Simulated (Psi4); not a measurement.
# BGeNH6 (SMILES B[NH][GeH3]) at wB97M-V/6-31G(d) (spherical functions)

What is the vertical ionisation energy of BGeNH6 at wB97M-V/6-31G* (spherical functions)? 

The results are computed with Psi4 1.11.

3 further runs of the same task are left out: 1 that didn't finish, 2 set aside as unsound or not needed.

## Step 1: Starting point

BGeNH6 has 9 atoms, charge 0, and is taken as a singlet. SMILES: `B[NH][GeH3]`. The coordinates come from a PBE0-D4/def2-TZVP relaxation.

Bond lengths: B1–N2 1.392 Å, N2–Ge3 1.854 Å, B1–H4 1.199 Å, B1–H5 1.199 Å, N2–H6 1.010 Å, Ge3–H7 1.538 Å, Ge3–H8 1.530 Å, Ge3–H9 1.538 Å. Some angles: B1–N2–Ge3 126.2°, B1–N2–H6 117.9°, Ge3–N2–H6 115.9°, N2–B1–H4 119.2°, N2–B1–H5 119.6°, N2–Ge3–H7 109.1°, N2–Ge3–H8 106.5°, N2–Ge3–H9 109.1°, H4–B1–H5 121.2°, H7–Ge3–H8 111.5°.

## Step 2: A single-point energy at wB97M-V/6-31G(d) (spherical functions)

File bgeh6n.py:

```python
import psi4

psi4.set_memory(2200000000)
psi4.set_num_threads(1)
psi4.set_output_file('bgeh6n.out', False)

geom = psi4.geometry("""
0 1
B     -0.874000     0.629500    -1.162900
N     -0.023300     0.687100    -0.062700
Ge     0.665200    -0.761400     0.866600
H     -1.217900    -0.440700    -1.581000
H     -1.249100     1.647000    -1.674800
H      0.253900     1.598400     0.272500
H      2.201600    -0.714800     0.804900
H      0.114900    -2.015200     0.184600
H      0.217300    -0.676000     2.335700
units angstrom
symmetry c1
""")

psi4.set_options({
    'basis': '6-31G*',
    'puream': True,
    'e_convergence': 1e-09,
    'd_convergence': 1e-08,
    'scf_type': 'pk',
    'dft_radial_points': 99,
    'dft_spherical_points': 590,
})

e_tot = psi4.energy("wb97m-v", molecule=geom)
print(f'total energy {e_tot:.8f} hartree = {e_tot * 27.211386:.5f} eV')
for k, v in sorted(psi4.core.scalar_variables().items()):
    print(f'{k:45s} {v:18.10f}')
```

Run with:

```sh
$ python bgeh6n.py
```

bgeh6n.out:

```text
[...]
  Running in c1 symmetry.
[...]
  Nuclear repulsion =  177.534512165479441
[...]
  Multiplicity = 1
[...]
  Nalpha       = 25
  Nbeta        = 25
[...]
    Number of basis functions: 72
[...]
   @RKS iter   1: -2158.41004120845719   -2.53533e+00   3.64569e-02 ADIIS/DIIS
[...]
   @RKS iter  11: -2159.77524349214809   -1.31877e-11   8.17067e-09 DIIS
[...]
    Orbital Energies [Eh]
    ---------------------
    Doubly Occupied:
       1A   -399.344682     2A    -50.106382     3A    -44.513315
       4A    -44.513058     5A    -44.513049     6A    -14.513049
       7A     -6.880114     8A     -6.432979     9A     -4.567448
      10A     -4.566036    11A     -4.565810    12A     -1.344831
      13A     -1.342432    14A     -1.341958    15A     -1.339581
      16A     -1.339310    17A     -0.971808    18A     -0.683032
      19A     -0.626204    20A     -0.528647    21A     -0.469805
      22A     -0.460805    23A     -0.441411    24A     -0.394772
      25A     -0.381408
[...]
  @RKS Final Energy: -2159.77524349214809
   => Energetics <=
    Nuclear Repulsion Energy =            177.5345121654794411
    One-Electron Energy =               -3357.8843967584989514
    Two-Electron Energy =                1092.3364819404309856
    DFT Exchange-Correlation Energy =     -71.9660353249064144
    Empirical Dispersion Energy =           0.0000000000000000
    VV10 Nonlocal Energy =                  0.2041944853461356
    Total Energy =                      -2159.7752434921485474
[...]
 Multipole Moments:
 ------------------------------------------------------------------------------------
     Multipole            Electronic (a.u.)      Nuclear  (a.u.)        Total (a.u.)
 ------------------------------------------------------------------------------------
 L = 1.  Multiply by 2.5417464519 to convert [e a0] to [Debye]
 Dipole X            :          3.7770505           -3.3287215            0.4483289
 Dipole Y            :         -4.1126509            4.1632646            0.0506136
 Dipole Z            :          4.9997285           -4.4201616            0.5795669
 Magnitude           :                                                    0.7344783
[...]
```

The script printed:

```text
total energy -2159.77524349 hartree = -58770.47782 eV
CURRENT ENERGY                                  -2159.7752434921
CURRENT REFERENCE ENERGY                        -2159.7752434921
DD SOLVATION ENERGY                                 0.0000000000
DFT FUNCTIONAL TOTAL ENERGY                     -2159.7752434921
DFT TOTAL ENERGY                                -2159.7752434921
DFT VV10 ENERGY                                     0.2041944853
DFT XC ENERGY                                     -71.9660353249
GRID ELECTRONS ALPHA                               24.9999993897
GRID ELECTRONS BETA                                24.9999993897
GRID ELECTRONS TOTAL                               49.9999987794
NUCLEAR REPULSION ENERGY                          177.5345121655
ONE-ELECTRON ENERGY                             -3357.8843967585
PCM POLARIZATION ENERGY                             0.0000000000
PE ENERGY                                           0.0000000000
SCF ITERATION ENERGY                            -2159.7752434921
SCF ITERATIONS                                     11.0000000000
SCF TOTAL ENERGY                                -2159.7752434921
TWO-ELECTRON ENERGY                              1092.3364819404
XC GRID RADIAL POINTS                              99.0000000000
XC GRID SPHERICAL POINTS                          590.0000000000
XC GRID TOTAL POINTS                           499166.0000000000
```

It took 2 min on 1 thread of AMD EPYC 9R45 (Zen 5), shared host; peak memory 1.4 GiB.

## Step 3: The doublet cation, same level

File bgeh6n.inp:

```
memory 2200 mb

molecule mol {
  1 2
  B
  N 1 1.391923
  Ge 2 1.853587 1 126.22471
  H 1 1.199334 2 119.19094 3 -0.01862
  H 1 1.199186 4 121.24037 2 179.9922
  H 2 1.009785 1 117.87217 5 -0.01467
  H 3 1.538344 2 109.09844 6 -59.52297
  H 3 1.529696 7 111.48374 2 117.29301
  H 3 1.538234 8 111.50349 7 -122.22673
  symmetry c1
}

set reference uks
set puream true
set e_convergence 1e-09
set d_convergence 1e-08
set scf_type pk
set dft_radial_points 99
set dft_spherical_points 590
set maxiter 100

result, w = energy('wb97m-v/6-31G*', return_wfn=True)
```

Run with:

```sh
$ psi4 -n 1 bgeh6n.inp bgeh6n.out
```

bgeh6n.out:

```text
[...]
  Running in c1 symmetry.
[...]
  Nuclear repulsion =  177.534477274152778
[...]
  Multiplicity = 2
[...]
  Nalpha       = 25
  Nbeta        = 24
[...]
    Number of basis functions: 72
[...]
   @UKS iter   1: -2158.01866454984429   -2.14396e+00   3.63752e-02 ADIIS/DIIS
[...]
   @UKS iter  22: -2159.36461912416689   -2.72848e-12   6.29118e-09 DIIS
[...]
   @S^2 Observed:                7.546269145E-01
[...]
    Orbital Energies [Eh]
    ---------------------
    Alpha Occupied:
       1A   -399.544736     2A    -50.306569     3A    -44.714497
       4A    -44.712854     5A    -44.712690     6A    -14.771435
       7A     -7.186735     8A     -6.633027     9A     -4.770915
      10A     -4.764493    11A     -4.763761    12A     -1.548666
      13A     -1.542785    14A     -1.542617    15A     -1.537611
      16A     -1.537183    17A     -1.228077    18A     -0.911022
      19A     -0.892547    20A     -0.808119    21A     -0.746133
      22A     -0.691137    23A     -0.674839    24A     -0.625767
      25A     -0.599344
    Alpha Virtual:
[...]
  @UKS Final Energy: -2159.36461912416689
   => Energetics <=
    Nuclear Repulsion Energy =            177.5344772741527777
    One-Electron Energy =               -3346.8346716179321447
    Two-Electron Energy =                1081.5208323280126024
    DFT Exchange-Correlation Energy =     -71.7864147577188874
    Empirical Dispersion Energy =           0.0000000000000000
    VV10 Nonlocal Energy =                  0.2011576493185259
    Total Energy =                      -2159.3646191241668930
[...]
 Multipole Moments:
 ------------------------------------------------------------------------------------
     Multipole            Electronic (a.u.)      Nuclear  (a.u.)        Total (a.u.)
 ------------------------------------------------------------------------------------
 L = 1.  Multiply by 2.5417464519 to convert [e a0] to [Debye]
 Dipole X            :         -0.0008986            0.0006512           -0.0002474
 Dipole Y            :         -2.9122007            4.3892256            1.4770249
 Dipole Z            :          3.5778641           -5.3559039           -1.7780398
 Magnitude           :                                                    2.3114991
[...]
```

Wall time 3.8 min (1 thread of AMD EPYC 9R45 (Zen 5), shared host); peak memory 1.4 GiB.

## Step 4: Summary of results

Level: wB97M-V/6-31G* (spherical functions).

| quantity | value |
| --- | --- |
| singlet BGeNH6: total energy | -2159.77524 Eh |
| singlet BGeNH6: dipole moment | 1.87 D |
| singlet BGeNH6: HOMO energy | -10.38 eV |
| singlet BGeNH6: LUMO energy | 2.23 eV |
| singlet BGeNH6: HOMO–LUMO gap | 12.60 eV |
| doublet cation: total energy | -2159.36462 Eh |
| doublet cation: HOMO energy (highest over α and β) | -16.16 eV |
| doublet cation: LUMO energy (lowest over α and β) | -11.57 eV |
| doublet cation: ⟨S²⟩ | 0.755 |
| vertical ionisation energy (to the doublet cation) | 11.174 eV |

The vertical ionisation energy comes to 11.17 eV (258 kcal/mol). −ε(HOMO) before ionisation, 10.38 eV, is 0.80 eV below this ionisation energy.
